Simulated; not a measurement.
# SrV (element-swapped structure): how the settings move a relaxation, part 2 of 3

How sensitive is a relaxation of SrV (element-swapped structure) to its settings? A reference run comes first, then three runs with altered input.

Reference level DFT PBE, plane waves, PAW, scalar-relativistic, no spin polarisation.

## Step 4: Changing settings: starting moments, spin_polarized true

input.yaml

```yaml
crystal:
  lattice:
    - [3.607495, 0.0, 0.0]
    - [0.0, 3.607495, 0.0]
    - [0.0, 0.0, 3.607495]
  atoms:
    - { symbol: Sr, position: [0.0, 0.0, 0.0], spin: 0.2 }
    - { symbol: V, position: [0.5, 0.5, 0.5], spin: 0.2 }
  symmetry: { tolerance: 0.0003 }
kpoints:
  mp_grid: { grid: [5, 5, 5], shift: [0, 0, 0] }
magnetization:
  spin_polarized: true
scf:
  occupations: { method: fermi_dirac, width: 0.0174 }
hamiltonian:
  pseudopotentials: { kind: paw }
  xc: pbe
basis:
  ecutwfc: 420
output:
  forces: true
  stress: true
  eigenvalues: true
relax:
  max_steps: 40
  cell: {}
```

Started as:

```sh
> dft run input.yaml --threads 1 --pin off --max-ram 2560MiB --backend cpu --events-out ev --progress --plain --runs-dir out
```

Output:

```text
Warning: RAYON_NUM_THREADS=1 ignored (pool sized by the plan → 1); use --threads N
Engine: dft, aarch64-unknown-linux-gnu
Pseudopotentials: kind: paw
Pseudopotential: Sr, paw, valence charge 10, recommended cutoff 420 eV (normal), Sr.paw
Pseudopotential: V, paw, valence charge 13, recommended cutoff 420 eV (normal), V.paw
Functional definition: PBE
  parameter kappa = 0.804
  parameter beta = 0.06672455060314922
  exchange = pbe_x(kappa = kappa, mu = beta*pi^2/3)
  correlation = pbe_c(beta = beta)
Crystal: 2 atoms, lattice volume = 46.948 Å³
Basis set: ecut = 420 eV, 925 PW (Γ), exchange–correlation on 50×50×50 points (8 copies of the dense FFT grid, shifted against one another)
Bands: 16, of which v1, the nominal top of the filled ones, is band 12 counted from 1 (11 counted from 0)
Symmetry: 48 space group operations
Space group: Pm-3m (ITA 221), of the structure as read, at distance tolerance 1.1e-3 Å
Magnetic group: BNS 221.92 (UNI 1594), of the structure as read, at distance tolerance 1.1e-3 Å
k-points: 10 of 125
Non-local potential: Sr, projectors of the file, l = 0: 3, l = 1: 2, l = 2: 2
Non-local potential: V, projectors of the file, l = 0: 3, l = 1: 2, l = 2: 3, l = 3: 1
PAW form: soft (Blöchl's): semilocal exchange-correlation on the pseudo side does not see the compensation charge
PAW one-centre angular grid: Sr, 110 points (default); XC on 64 Gauss nodes
PAW one-centre angular grid: V, 590 points (default); XC on 64 Gauss nodes
Initial density: superposition of atomic densities (chi_scale 0.1, normalization cell)
Starting moments: Σ|m| = 0.4 μB on 2 of 2 sites
Initial wavefunctions: pseudopotential atomic-orbital guess
Functional: x = pbe(κ = 0.804, μ = 0.2195149727645171), c = pbe(β = 0.06672455060314922)
iter 1 solved again at ethr=3.00e-3 eV; its pass at ethr=3.10e-3 eV (dr2=6.90e-1 eV) is discarded
SCF iter   1: F=—  HF=-6453.533969 eV  |F-HF|=—  |Δ(HF+E_count)|=         —  Δρ=2.04e-2 (↑1.70e-2 ↓2.04e-2)  dr2=6.93e-1  dr2_m=1.20e-2  M=0.312 μB ∫|m|=0.313 μB  β_m=0.30  ethr=3.00e-3  ⟨swp⟩=1.0  Hψ=2322  notcnv=0
Mixer restart at iter 1: flushing history
preconditioner: auto → none  [insulator: Δε(μ)=0.049 eV  Ē_g=9.590 eV  σ=0.017 eV  W_gap=0.61  n_scr=6 (ndim 8)  ℏωp=19.5 eV  f_vac=0.000  D(μ)=5.25/eV (n_scr^D=80)  ε∞_Penn≈5.2]
SCF iter   2: F=—  HF=-6453.111499 eV  |F-HF|=—  |Δ(HF+E_count)|=   4.22e-1  Δρ=1.22e-2 (↑1.22e-2 ↓7.73e-3)  dr2=1.56e-1  dr2_m=1.03e-2  M=0.334 μB ∫|m|=0.335 μB  β_m=0.27  ethr=3.00e-3  ⟨swp⟩=2.7  Hψ=566  notcnv=0
SCF iter   3: F=—  HF=-6454.057620 eV  |F-HF|=—  |Δ(HF+E_count)|=         —  Δρ=7.04e-2 (↑6.72e-2 ↓7.04e-2)  dr2=3.21e-2  dr2_m=2.03e0  M=2.053 μB ∫|m|=2.057 μB  β_m=1.00  ethr=6.77e-4  ⟨swp⟩=2.1  Hψ=560  notcnv=0  defer=2
Mixer restart at iter 3: flushing history
SCF iter   4: F=—  HF=-6453.948564 eV  |F-HF|=—  |Δ(HF+E_count)|=   1.09e-1  Δρ=9.20e-2 (↑9.20e-2 ↓2.83e-2)  dr2=2.92e0  dr2_m=1.46e0  M=3.765 μB ∫|m|=3.765 μB  β_m=0.27  ethr=2.17e-4  ⟨swp⟩=3.0  Hψ=713  notcnv=0  defer=3
SCF iter   5: F=—  HF=-6453.945168 eV  |F-HF|=—  |Δ(HF+E_count)|=   3.40e-3  Δρ=1.22e-2 (↑1.14e-2 ↓1.22e-2)  dr2=2.00e-1  dr2_m=9.64e-3  M=2.897 μB ∫|m|=2.902 μB  β_m=0.25  ethr=2.17e-4  ⟨swp⟩=3.8  Hψ=924  notcnv=0  defer=4
SCF iter   6: F=—  HF=-6453.906217 eV  |F-HF|=—  |Δ(HF+E_count)|=   3.90e-2  Δρ=1.98e-2 (↑1.98e-2 ↓1.49e-2)  dr2=3.72e-2  dr2_m=1.24e-1  M=3.329 μB ∫|m|=3.329 μB  β_m=0.38  ethr=2.17e-4  ⟨swp⟩=3.0  Hψ=777  notcnv=0  defer=8
SCF iter   7: F=—  HF=-6453.965799 eV  |F-HF|=—  |Δ(HF+E_count)|=   5.96e-2  Δρ=5.32e-3 (↑3.40e-3 ↓5.32e-3)  dr2=1.32e-2  dr2_m=5.14e-3  M=3.518 μB ∫|m|=3.518 μB  β_m=0.45  ethr=1.62e-4  ⟨swp⟩=3.0  Hψ=560  notcnv=0  defer=10
SCF iter   8: F=—  HF=-6453.991882 eV  |F-HF|=—  |Δ(HF+E_count)|=   2.61e-2  Δρ=2.20e-3 (↑2.20e-3 ↓2.20e-3)  dr2=4.43e-3  dr2_m=1.26e-3  M=3.902 μB ∫|m|=3.902 μB  β_m=0.73  ethr=5.74e-5  ⟨swp⟩=3.0  Hψ=593  notcnv=0  defer=10
SCF iter   9: F=—  HF=-6453.998429 eV  |F-HF|=—  |Δ(HF+E_count)|=   6.55e-3  Δρ=3.23e-3 (↑3.23e-3 ↓1.54e-3)  dr2=1.99e-3  dr2_m=2.34e-3  M=4.003 μB ∫|m|=4.003 μB  β_m=0.83  ethr=1.93e-5  ⟨swp⟩=2.6  Hψ=506  notcnv=0  defer=10
SCF iter  10: F=—  HF=-6453.997566 eV  |F-HF|=—  |Δ(HF+E_count)|=   8.63e-4  Δρ=5.14e-4 (↑5.14e-4 ↓4.87e-4)  dr2=2.79e-5  dr2_m=1.00e-4  M=4.014 μB ∫|m|=4.014 μB  β_m=0.91  ethr=8.65e-6  ⟨swp⟩=2.1  Hψ=489  notcnv=0  defer=10
SCF iter  11: F=—  HF=-6453.998114 eV  |F-HF|=—  |Δ(HF+E_count)|=   5.48e-4  Δρ=1.73e-4 (↑1.73e-4 ↓7.62e-5)  dr2=5.95e-6  dr2_m=5.98e-6  M=4.032 μB ∫|m|=4.032 μB  β_m=0.96  ethr=1.21e-7  ⟨swp⟩=2.7  Hψ=669  notcnv=0  defer=10
SCF iter  12: F=—  HF=-6453.998119 eV  |F-HF|=—  |Δ(HF+E_count)|=   5.57e-6  Δρ=1.99e-4 (↑1.99e-4 ↓1.19e-4)  dr2=6.34e-6  dr2_m=1.03e-5  M=4.034 μB ∫|m|=4.034 μB  β_m=0.96  ethr=2.59e-8  ⟨swp⟩=2.1  Hψ=440  notcnv=0  defer=10
SCF iter  13: F=—  HF=-6453.998119 eV  |F-HF|=—  |Δ(HF+E_count)|=   9.78e-7  Δρ=8.44e-5 (↑8.44e-5 ↓5.82e-5)  dr2=7.91e-7  dr2_m=2.08e-6  M=4.034 μB ∫|m|=4.034 μB  β_m=0.98  ethr=2.59e-8  ⟨swp⟩=1.9  Hψ=367  notcnv=0  defer=10
SCF iter  14: F=—  HF=-6453.998118 eV  |F-HF|=—  |Δ(HF+E_count)|=   1.22e-7  Δρ=2.00e-5 (↑2.00e-5 ↓1.69e-5)  dr2=2.56e-8  dr2_m=1.39e-7  M=4.034 μB ∫|m|=4.034 μB  β_m=0.99  ethr=3.44e-9  ⟨swp⟩=1.9  Hψ=375  notcnv=0  defer=10
SCF iter  15: F=-6453.998118 eV  HF=-6453.998118 eV  |F-HF|=1.67e-10  |Δ(HF+E_count)|=   5.82e-9  Δρ=5.68e-6 (↑5.68e-6 ↓3.53e-6)  dr2=4.93e-9  dr2_m=8.53e-9  M=4.034 μB ∫|m|=4.034 μB  ethr=1.11e-10  ⟨swp⟩=4.9  Hψ=1197  notcnv=0
SCF 1 converged in 15 iterations: F = -6453.998118 eV  dr2 = 4.93e-9
relax step   1: F+E_penalty+E_count = -6453.99811840 eV  Δ(F+E_penalty+E_count) = +0.000e0 eV  max|allowed force component| = 1.357e-29 eV/Å  Δτ_max = 0.0000 Å  P = +12.409 GPa  Ω = 46.948 Å³  (15 SCF iters, dr2 threshold 1.00e-7 eV, accepted)
Crystal: 2 atoms, lattice volume = 54.154 Å³
Basis set: ecut = 420 eV, 1021 PW (Γ), exchange–correlation on 50×50×50 points (8 copies of the dense FFT grid, shifted against one another)
Initial density: handed on by an earlier stage of this run
Starting moments: Σ|m| = 0.4 μB on 2 of 2 sites; this step starts from the density that it was given
Initial wavefunctions: those handed on with the density
iter 1 solved again at ethr=1.87e-4 eV; its pass at ethr=3.10e-3 eV (dr2=4.30e-2 eV) is discarded
SCF iter   1: F=—  HF=-6454.403945 eV  |F-HF|=—  |Δ(HF+E_count)|=         —  Δρ=1.02e-2 (↑1.02e-2 ↓5.46e-3)  dr2=4.44e-2  dr2_m=2.41e-2  M=4.595 μB ∫|m|=4.595 μB  β_m=0.30  ethr=1.87e-4  ⟨swp⟩=1.0  Hψ=2179  notcnv=0
preconditioner: auto → Kerker (q_TF=auto, 2.365 Å⁻¹)  [metal: Δε(μ)=0.075 eV  Ē_g=10.448 eV  σ=0.017 eV  W_gap=0.50  n_scr=18 (ndim 8)  ℏωp=18.2 eV  f_vac=0.000  D(μ)=3.89/eV (n_scr^D=32)]
spin=Collinear: Kerker preconditioning applied to the charge; magnetization (m = ρ↑ − ρ↓) channel mixes plain (no charge-response kernel on spin).
SCF iter   2: F=—  HF=-6454.386666 eV  |F-HF|=—  |Δ(HF+E_count)|=   1.73e-2  Δρ=5.41e-3 (↑5.41e-3 ↓4.23e-3)  dr2=1.42e-2  dr2_m=8.96e-3  M=4.574 μB ∫|m|=4.574 μB  β_m=0.50  ethr=1.87e-4  ⟨swp⟩=2.2  Hψ=464  notcnv=0
preconditioner: auto → Resta (q_TF=auto, 2.365 Å⁻¹)  ε∞=4.1  [insulator: Δε(μ)=0.104 eV  Ē_g=10.410 eV  σ=0.017 eV  W_gap=0.70  n_scr=18 (ndim 8)  ℏωp=18.2 eV  f_vac=0.000  D(μ)=4.31/eV (n_scr^D=56)  ε∞_Penn≈4.1]
spin=Collinear: Resta preconditioning applied to the charge; magnetization (m = ρ↑ − ρ↓) channel mixes plain (no charge-response kernel on spin).
SCF iter   3: F=—  HF=-6454.380382 eV  |F-HF|=—  |Δ(HF+E_count)|=   6.28e-3  Δρ=1.74e-3 (↑1.74e-3 ↓1.51e-3)  dr2=8.00e-4  dr2_m=1.06e-3  M=4.524 μB ∫|m|=4.524 μB  β_m=0.73  ethr=6.16e-5  ⟨swp⟩=2.5  Hψ=616  notcnv=0  defer=2
SCF iter   4: F=—  HF=-6454.388266 eV  |F-HF|=—  |Δ(HF+E_count)|=   7.88e-3  Δρ=1.32e-3 (↑1.32e-3 ↓4.19e-4)  dr2=1.13e-3  dr2_m=3.21e-4  M=4.481 μB ∫|m|=4.481 μB  β_m=0.87  ethr=3.48e-6  ⟨swp⟩=2.3  Hψ=650  notcnv=0  defer=2
SCF iter   5: F=—  HF=-6454.392226 eV  |F-HF|=—  |Δ(HF+E_count)|=   3.96e-3  Δρ=3.34e-4 (↑3.34e-4 ↓2.14e-4)  dr2=8.96e-5  dr2_m=2.07e-5  M=4.444 μB ∫|m|=4.444 μB  β_m=0.93  ethr=3.48e-6  ⟨swp⟩=2.2  Hψ=646  notcnv=0  defer=2
SCF iter   6: F=—  HF=-6454.392414 eV  |F-HF|=—  |Δ(HF+E_count)|=   1.88e-4  Δρ=5.06e-5 (↑5.06e-5 ↓3.45e-5)  dr2=8.57e-7  dr2_m=6.30e-7  M=4.434 μB ∫|m|=4.434 μB  β_m=0.96  ethr=3.90e-7  ⟨swp⟩=2.5  Hψ=565  notcnv=0  defer=2
SCF iter   7: F=—  HF=-6454.392416 eV  |F-HF|=—  |Δ(HF+E_count)|=   1.89e-6  Δρ=1.18e-5 (↑1.18e-5 ↓9.14e-6)  dr2=6.57e-8  dr2_m=3.60e-8  M=4.433 μB ∫|m|=4.433 μB  β_m=0.98  ethr=3.73e-9  ⟨swp⟩=2.1  Hψ=526  notcnv=0  defer=2
SCF iter   8: F=-6454.392416 eV  HF=-6454.392416 eV  |F-HF|=2.28e-8  |Δ(HF+E_count)|=   2.27e-7  Δρ=7.34e-6 (↑7.34e-6 ↓1.64e-6)  dr2=3.96e-8  dr2_m=8.00e-9  M=4.433 μB ∫|m|=4.433 μB  ethr=2.85e-10  ⟨swp⟩=3.1  Hψ=1148  notcnv=0
SCF 2 converged in 8 iterations: F = -6454.392416 eV  dr2 = 3.96e-8
relax step   2: F+E_penalty+E_count = -6454.39241608 eV  Δ(F+E_penalty+E_count) = -3.943e-1 eV  max|allowed force component| = 6.442e-30 eV/Å  Δτ_max = 0.0000 Å  P = +5.615 GPa  Ω = 54.154 Å³  energy of the carried Pulay correction = -9.022e-4 eV  (8 SCF iters, dr2 threshold 2.00e-7 eV, accepted)
Crystal: 2 atoms, lattice volume = 61.987 Å³
Basis set: ecut = 420 eV, 1213 PW (Γ), exchange–correlation on 50×50×50 points (8 copies of the dense FFT grid, shifted against one another)
iter 1 solved again at ethr=2.59e-4 eV; its pass at ethr=3.10e-3 eV (dr2=5.95e-2 eV) is discarded
SCF iter   1: F=—  HF=-6454.529969 eV  |F-HF|=—  |Δ(HF+E_count)|=         —  Δρ=7.55e-3 (↑7.55e-3 ↓5.00e-3)  dr2=6.11e-2  dr2_m=1.24e-2  M=4.983 μB ∫|m|=4.983 μB  β_m=0.30  ethr=2.59e-4  ⟨swp⟩=1.1  Hψ=2175  notcnv=0
preconditioner: auto → Resta (q_TF=auto, 2.313 Å⁻¹)  ε∞=17.7  [insulator: Δε(μ)=0.076 eV  Ē_g=3.051 eV  σ=0.017 eV  W_gap=0.79  n_scr=18 (ndim 8)  ℏωp=12.5 eV  f_vac=0.000  D(μ)=1.68/eV (n_scr^D=6)  ε∞_Penn≈17.7]
spin=Collinear: Resta preconditioning applied to the charge; magnetization (m = ρ↑ − ρ↓) channel mixes plain (no charge-response kernel on spin).
SCF iter   2: F=—  HF=-6454.524111 eV  |F-HF|=—  |Δ(HF+E_count)|=   5.86e-3  Δρ=3.99e-3 (↑3.12e-3 ↓3.99e-3)  dr2=7.16e-3  dr2_m=5.94e-3  M=4.967 μB ∫|m|=4.967 μB  β_m=0.39  ethr=2.59e-4  ⟨swp⟩=2.1  Hψ=452  notcnv=0
SCF iter   3: F=—  HF=-6454.527752 eV  |F-HF|=—  |Δ(HF+E_count)|=   3.64e-3  Δρ=2.42e-3 (↑2.42e-3 ↓2.17e-3)  dr2=8.19e-4  dr2_m=2.64e-3  M=4.954 μB ∫|m|=4.954 μB  β_m=0.70  ethr=3.11e-5  ⟨swp⟩=2.6  Hψ=526  notcnv=0
SCF iter   4: F=—  HF=-6454.533649 eV  |F-HF|=—  |Δ(HF+E_count)|=   5.90e-3  Δρ=7.71e-4 (↑7.71e-4 ↓2.40e-4)  dr2=4.88e-4  dr2_m=1.20e-4  M=4.945 μB ∫|m|=4.945 μB  β_m=0.85  ethr=3.56e-6  ⟨swp⟩=2.6  Hψ=667  notcnv=0
SCF iter   5: F=—  HF=-6454.534011 eV  |F-HF|=—  |Δ(HF+E_count)|=   3.62e-4  Δρ=2.11e-4 (↑2.11e-4 ↓5.86e-5)  dr2=1.09e-5  dr2_m=9.29e-6  M=4.947 μB ∫|m|=4.947 μB  β_m=0.92  ethr=2.12e-6  ⟨swp⟩=2.2  Hψ=508  notcnv=0
SCF iter   6: F=—  HF=-6454.534029 eV  |F-HF|=—  |Δ(HF+E_count)|=   1.83e-5  Δρ=1.13e-4 (↑1.13e-4 ↓1.77e-5)  dr2=8.48e-6  dr2_m=1.56e-6  M=4.948 μB ∫|m|=4.948 μB  β_m=0.95  ethr=4.75e-8  ⟨swp⟩=2.0  Hψ=386  notcnv=0
SCF iter   7: F=—  HF=-6454.534029 eV  |F-HF|=—  |Δ(HF+E_count)|=   4.60e-7  Δρ=2.39e-5 (↑2.39e-5 ↓3.72e-6)  dr2=5.09e-7  dr2_m=9.31e-8  M=4.948 μB ∫|m|=4.948 μB  β_m=0.98  ethr=3.69e-8  ⟨swp⟩=2.2  Hψ=467  notcnv=0
SCF iter   8: F=—  HF=-6454.534029 eV  |F-HF|=—  |Δ(HF+E_count)|=   1.14e-7  Δρ=1.10e-6 (↑9.54e-7 ↓1.10e-6)  dr2=1.33e-9  dr2_m=2.80e-10  M=4.948 μB ∫|m|=4.948 μB  β_m=0.99  ethr=2.21e-9  ⟨swp⟩=1.9  Hψ=379  notcnv=0
SCF iter   9: F=-6454.534029 eV  HF=-6454.534029 eV  |F-HF|=3.67e-10  |Δ(HF+E_count)|=   5.79e-9  Δρ=1.19e-6 (↑1.19e-6 ↓4.31e-7)  dr2=9.35e-10  dr2_m=2.94e-10  M=4.948 μB ∫|m|=4.948 μB  ethr=5.77e-12  ⟨swp⟩=1.2  Hψ=975  notcnv=0
SCF 3 converged in 9 iterations: F = -6454.534029 eV  dr2 = 9.35e-10
relax step   3: F+E_penalty+E_count = -6454.53402913 eV  Δ(F+E_penalty+E_count) = -1.416e-1 eV  max|allowed force component| = 2.932e-29 eV/Å  Δτ_max = 0.0000 Å  P = +0.562 GPa  Ω = 61.987 Å³  energy of the carried Pulay correction = -1.749e-3 eV  (9 SCF iters, dr2 threshold 2.00e-7 eV, accepted)
[... 14 lines left out ...]
relax step   4: F+E_penalty+E_count = -6454.53560835 eV  Δ(F+E_penalty+E_count) = -1.579e-3 eV  max|allowed force component| = 2.136e-30 eV/Å  Δτ_max = 0.0000 Å  P = -0.027 GPa  Ω = 63.000 Å³  energy of the carried Pulay correction = -1.849e-3 eV  (8 SCF iters, dr2 threshold 2.00e-7 eV, accepted)
[... 16 lines left out ...]
relax step   5: F+E_penalty+E_count = -6454.55111079 eV  Δ(F+E_penalty+E_count) = -1.550e-2 eV  max|allowed force component| = 4.142e-30 eV/Å  Δτ_max = 0.0000 Å  P = +0.487 GPa  Ω = 63.000 Å³  stress off target by 4.87e-1 GPa  SCF on the basis re-selected at this cell (its energy is not comparable with the rows above)  (11 SCF iters)
[... 15 lines left out ...]
relax step   6: F+E_penalty+E_count = -6454.55254908 eV  Δ(F+E_penalty+E_count) = -1.438e-3 eV  max|allowed force component| = 3.405e-29 eV/Å  Δτ_max = 0.0000 Å  P = +0.094 GPa  Ω = 63.855 Å³  energy of the carried Pulay correction = -1.009e-4 eV  (8 SCF iters, dr2 threshold 2.00e-7 eV, accepted)
[... 13 lines left out ...]
relax step   7: F+E_penalty+E_count = -6454.55258557 eV  Δ(F+E_penalty+E_count) = -3.649e-5 eV  max|allowed force component| = 1.256e-29 eV/Å  Δτ_max = 0.0000 Å  P = +0.009 GPa  Ω = 64.047 Å³  energy of the carried Pulay correction = -1.258e-4 eV  (8 SCF iters, dr2 threshold 2.21e-8 eV, accepted)
iter 1 solved again at ethr=7.69e-8 eV; its pass at ethr=3.10e-3 eV (dr2=1.77e-5 eV) is discarded
SCF iter   1: F=—  HF=-6454.552688 eV  |F-HF|=—  |Δ(HF+E_count)|=         —  Δρ=3.95e-5 (↑3.95e-5 ↓2.07e-5)  dr2=6.53e-8  dr2_m=9.37e-8  M=4.961 μB ∫|m|=4.961 μB  β_m=0.65  ethr=7.69e-8  ⟨swp⟩=4.0  Hψ=3048  notcnv=0
preconditioner: auto → none  [metal: Δε(μ)=0.037 eV  Ē_g=2.937 eV  σ=0.017 eV  W_gap=0.48  n_scr=6 (ndim 8)  ℏωp=12.3 eV  f_vac=0.000  D(μ)=2.45/eV (n_scr^D=18)]
SCF iter   2: F=—  HF=-6454.552699 eV  |F-HF|=—  |Δ(HF+E_count)|=   1.14e-5  Δρ=1.43e-5 (↑1.43e-5 ↓7.12e-6)  dr2=1.58e-8  dr2_m=1.40e-8  M=4.961 μB ∫|m|=4.961 μB  β_m=0.63  ethr=2.84e-10  ⟨swp⟩=2.4  Hψ=554  notcnv=0
SCF iter   3: F=—  HF=-6454.552701 eV  |F-HF|=—  |Δ(HF+E_count)|=   2.25e-6  Δρ=4.50e-6 (↑4.50e-6 ↓1.47e-6)  dr2=1.58e-8  dr2_m=1.87e-9  M=4.961 μB ∫|m|=4.961 μB  β_m=0.50  ethr=6.88e-11  ⟨swp⟩=2.0  Hψ=538  notcnv=0
SCF iter   4: F=—  HF=-6454.552701 eV  |F-HF|=—  |Δ(HF+E_count)|=   4.23e-8  Δρ=5.02e-7 (↑5.02e-7 ↓2.46e-7)  dr2=4.43e-11  dr2_m=6.30e-11  M=4.961 μB ∫|m|=4.961 μB  β_m=0.55  ethr=6.87e-11  ⟨swp⟩=2.0  Hψ=524  notcnv=0
SCF iter   5: F=—  HF=-6454.552703 eV  |F-HF|=—  |Δ(HF+E_count)|=   1.32e-6  Δρ=2.50e-7 (↑2.50e-7 ↓1.56e-7)  dr2=6.59e-12  dr2_m=2.03e-11  M=4.961 μB ∫|m|=4.961 μB  β_m=0.77  ethr=1.00e-12  ⟨swp⟩=2.0  Hψ=552  notcnv=0
SCF iter   6: F=—  HF=-6454.552703 eV  |F-HF|=—  |Δ(HF+E_count)|=  1.20e-10  Δρ=1.34e-7 (↑1.34e-7 ↓4.90e-8)  dr2=8.82e-12  dr2_m=3.68e-12  M=4.961 μB ∫|m|=4.961 μB  β_m=0.87  ethr=1.00e-12  ⟨swp⟩=1.9  Hψ=357  notcnv=0
SCF iter   7: F=—  HF=-6454.552703 eV  |F-HF|=—  |Δ(HF+E_count)|=  2.36e-11  Δρ=3.16e-8 (↑3.16e-8 ↓1.57e-8)  dr2=8.61e-13  dr2_m=1.78e-13  M=4.961 μB ∫|m|=4.961 μB  β_m=0.94  ethr=1.00e-12  ⟨swp⟩=1.4  Hψ=333  notcnv=0
SCF iter   8: F=-6454.552703 eV  HF=-6454.552703 eV  |F-HF|=6.37e-12  |Δ(HF+E_count)|=  2.73e-12  Δρ=9.14e-8 (↑9.14e-8 ↓1.42e-8)  dr2=8.15e-12  dr2_m=1.38e-12  M=4.961 μB ∫|m|=4.961 μB  ethr=1.00e-12  ⟨swp⟩=3.9  Hψ=1176  notcnv=0
SCF 8 converged in 8 iterations: F = -6454.552703 eV  dr2 = 8.15e-12
relax step   8: F+E_penalty+E_count = -6454.55270270 eV  Δ(F+E_penalty+E_count) = -1.171e-4 eV  max|allowed force component| = 5.036e-29 eV/Å  Δτ_max = 0.0000 Å  P = +0.005 GPa  Ω = 64.047 Å³  stress off target by 5.07e-3 GPa  SCF on the basis re-selected at this cell (its energy is not comparable with the rows above)  (8 SCF iters)
basis re-selected at this cell: Δ(F+E_penalty+E_count) = -1.171e-4 eV, ΔP = -0.004 GPa vs the last step (what re-selecting the basis moved, of the pressure what is left beyond the Pulay correction that the steps carried, after the strain that the cell walked since its last selection, with what the two solves' SCF thresholds leave and, on support functions, any second-order correction that the steps lacked; it is no measure of the basis error at this ecutwfc). This SCF's stress stands 5.07e-3 GPa from its target on what of the cell is left free (relax.cell.stress_tol is 5.00e-2 GPa) and its largest allowed force component is 5.04e-29 eV/Å (relax.f_tol is 1.00e-2 eV/Å): within both
SCF converged after 8 iterations
Magnetization: 4.9613 μB (13.9807 up, 9.0193 down)
Absolute magnetization: 4.9613 μB (∫|ρ↑−ρ↓|, with the PAW one-centre terms)
Spin contamination: 0.0058 ħ² per cell (⟨S²⟩ above its minimum at these occupations)
Per-site moments (μB) at R_I (Å): [(0.32550852022347276, 1.4292947019801914), (3.587034311985741, 1.4292947019801914)]
Free energy (F): -6454.552703 eV
Harris-Foulkes:  -6454.552703 eV  (|F-HF|=6.37e-12)
Internal energy: -6454.550286 eV  (E = F + TS)
E sigma→0 (E₀):  -6454.551494 eV
Entropy (-TS):   -0.002417 eV (-1.208 meV/atom)
Fermi energy:    7.509427 eV
--- Per-component energies (eV) ---
  E_band       = -356.043488
  E_kinetic    = 577.266657
  E_local      = -2141.161667  (includes V_loc(G=0)·N_el)
  E_nonlocal   = 164.751387
  E_hartree    = 805.570316
  E_xc         = -300.073958
  E_vxc        = -322.509540  (∫ρ·V_xc dr)
  E_paw        = -3812.252603  (= ΣΔE_a)
  E_vpaw       = -245.531099  (= ΣTr[D̂ρ^β])
  E_aug_tail   = 0.000274  (compensation charges beyond the density's cutoff)
  E_ewald      = -1748.650693
  E_smearing   = -0.002417  (= −TS)
  E_closure    = 0.000000  (closes the sum)
  Σ components = -6454.552703   (vs F -6454.552703, Δ=0.00e0)
--- Forces (eV/Å), atoms counted from 1 ---
  atom   1  Sr    -0.00000000     0.00000000    -0.00000000
  atom   2  V     -0.00000000     0.00000000    -0.00000000
  max |Σ_I F_I| component: 1.01e-28 eV/Å
--- Stress (GPa, compression-positive) ---
        0.005075      -0.000000      -0.000000
       -0.000000       0.005075      -0.000000
       -0.000000      -0.000000       0.005075
  P = ⅓ Tr σ = 0.0051 GPa (0.051 kbar)
--- Band table (eV; the first three rows and the last of 20) ---
  k-point 0 ↑: bands = ["-57.0050", "-30.8955", "-30.8955", "-30.8955", "-27.7834", "-9.7524", "-9.7524", "-9.7524", "2.6146", "6.2597", "6.2597", "7.3811", "7.3811", "7.3811", "10.2130", "10.2130"]
  k-point 1 ↑: bands = ["-57.0049", "-30.8977", "-30.8954", "-30.8954", "-27.7787", "-9.8383", "-9.7458", "-9.7458", "3.0970", "6.3578", "6.4477", "7.3212", "7.3212", "7.4247", "9.5879", "9.9614"]
  k-point 2 ↑: bands = ["-57.0048", "-30.9012", "-30.8951", "-30.8951", "-27.7711", "-9.9728", "-9.7351", "-9.7351", "4.3707", "5.9068", "6.8354", "7.2327", "7.2327", "7.4979", "8.3729", "9.4498"]
  k-point 9 ↓: bands = ["-54.0621", "-27.9789", "-27.9787", "-27.9787", "-27.6112", "-9.7444", "-9.7429", "-9.7429", "7.8346", "8.4309", "8.4309", "8.9706", "9.2778", "9.2778", "10.6291", "10.6291"]
--- Relaxed structure (6 steps of the walk, 6 accepted, 2 SCFs on fresh bases) ---
  F+E_penalty+E_count = -6454.55270270 eV   max|allowed force component| = 5.036e-29 eV/Å   (the final SCF, on the basis selected at the relaxed cell)
  cell:  # Å, volume = 64.0474 Å³
    - [4.000987543949428, -5.777789833161707e-34, 4.975319023000359e-34]
    - [-1.3481509610710648e-33, 4.000987543949428, 6.419766481290786e-35]
    - [2.407412430484045e-34, 0.0, 4.000987543949428]
  atoms:
    - { symbol: Sr, position: [-1.2456944602581536e-34, -4.448908786562092e-36, -4.448908786574231e-36] }
    - { symbol: V, position: [0.49999999999999994, 0.49999999999999994, 0.49999999999999994] }
```

Wall time 13 s (1 thread of Arm Neoverse V2, shared host); peak memory 0.31 GiB.

Changing the spin polarisation moves the energy by -511.5 meV/atom, and the absolute moment goes from 0.00 to 4.96 μB and the final volume goes from 53.26 to 64.05 Å³. The runs ended in different states; this one is the lower. Cost: 75 SCF cycles against 31, 13 s against 3.7 s.

(Part 2 of 3 ends here.)
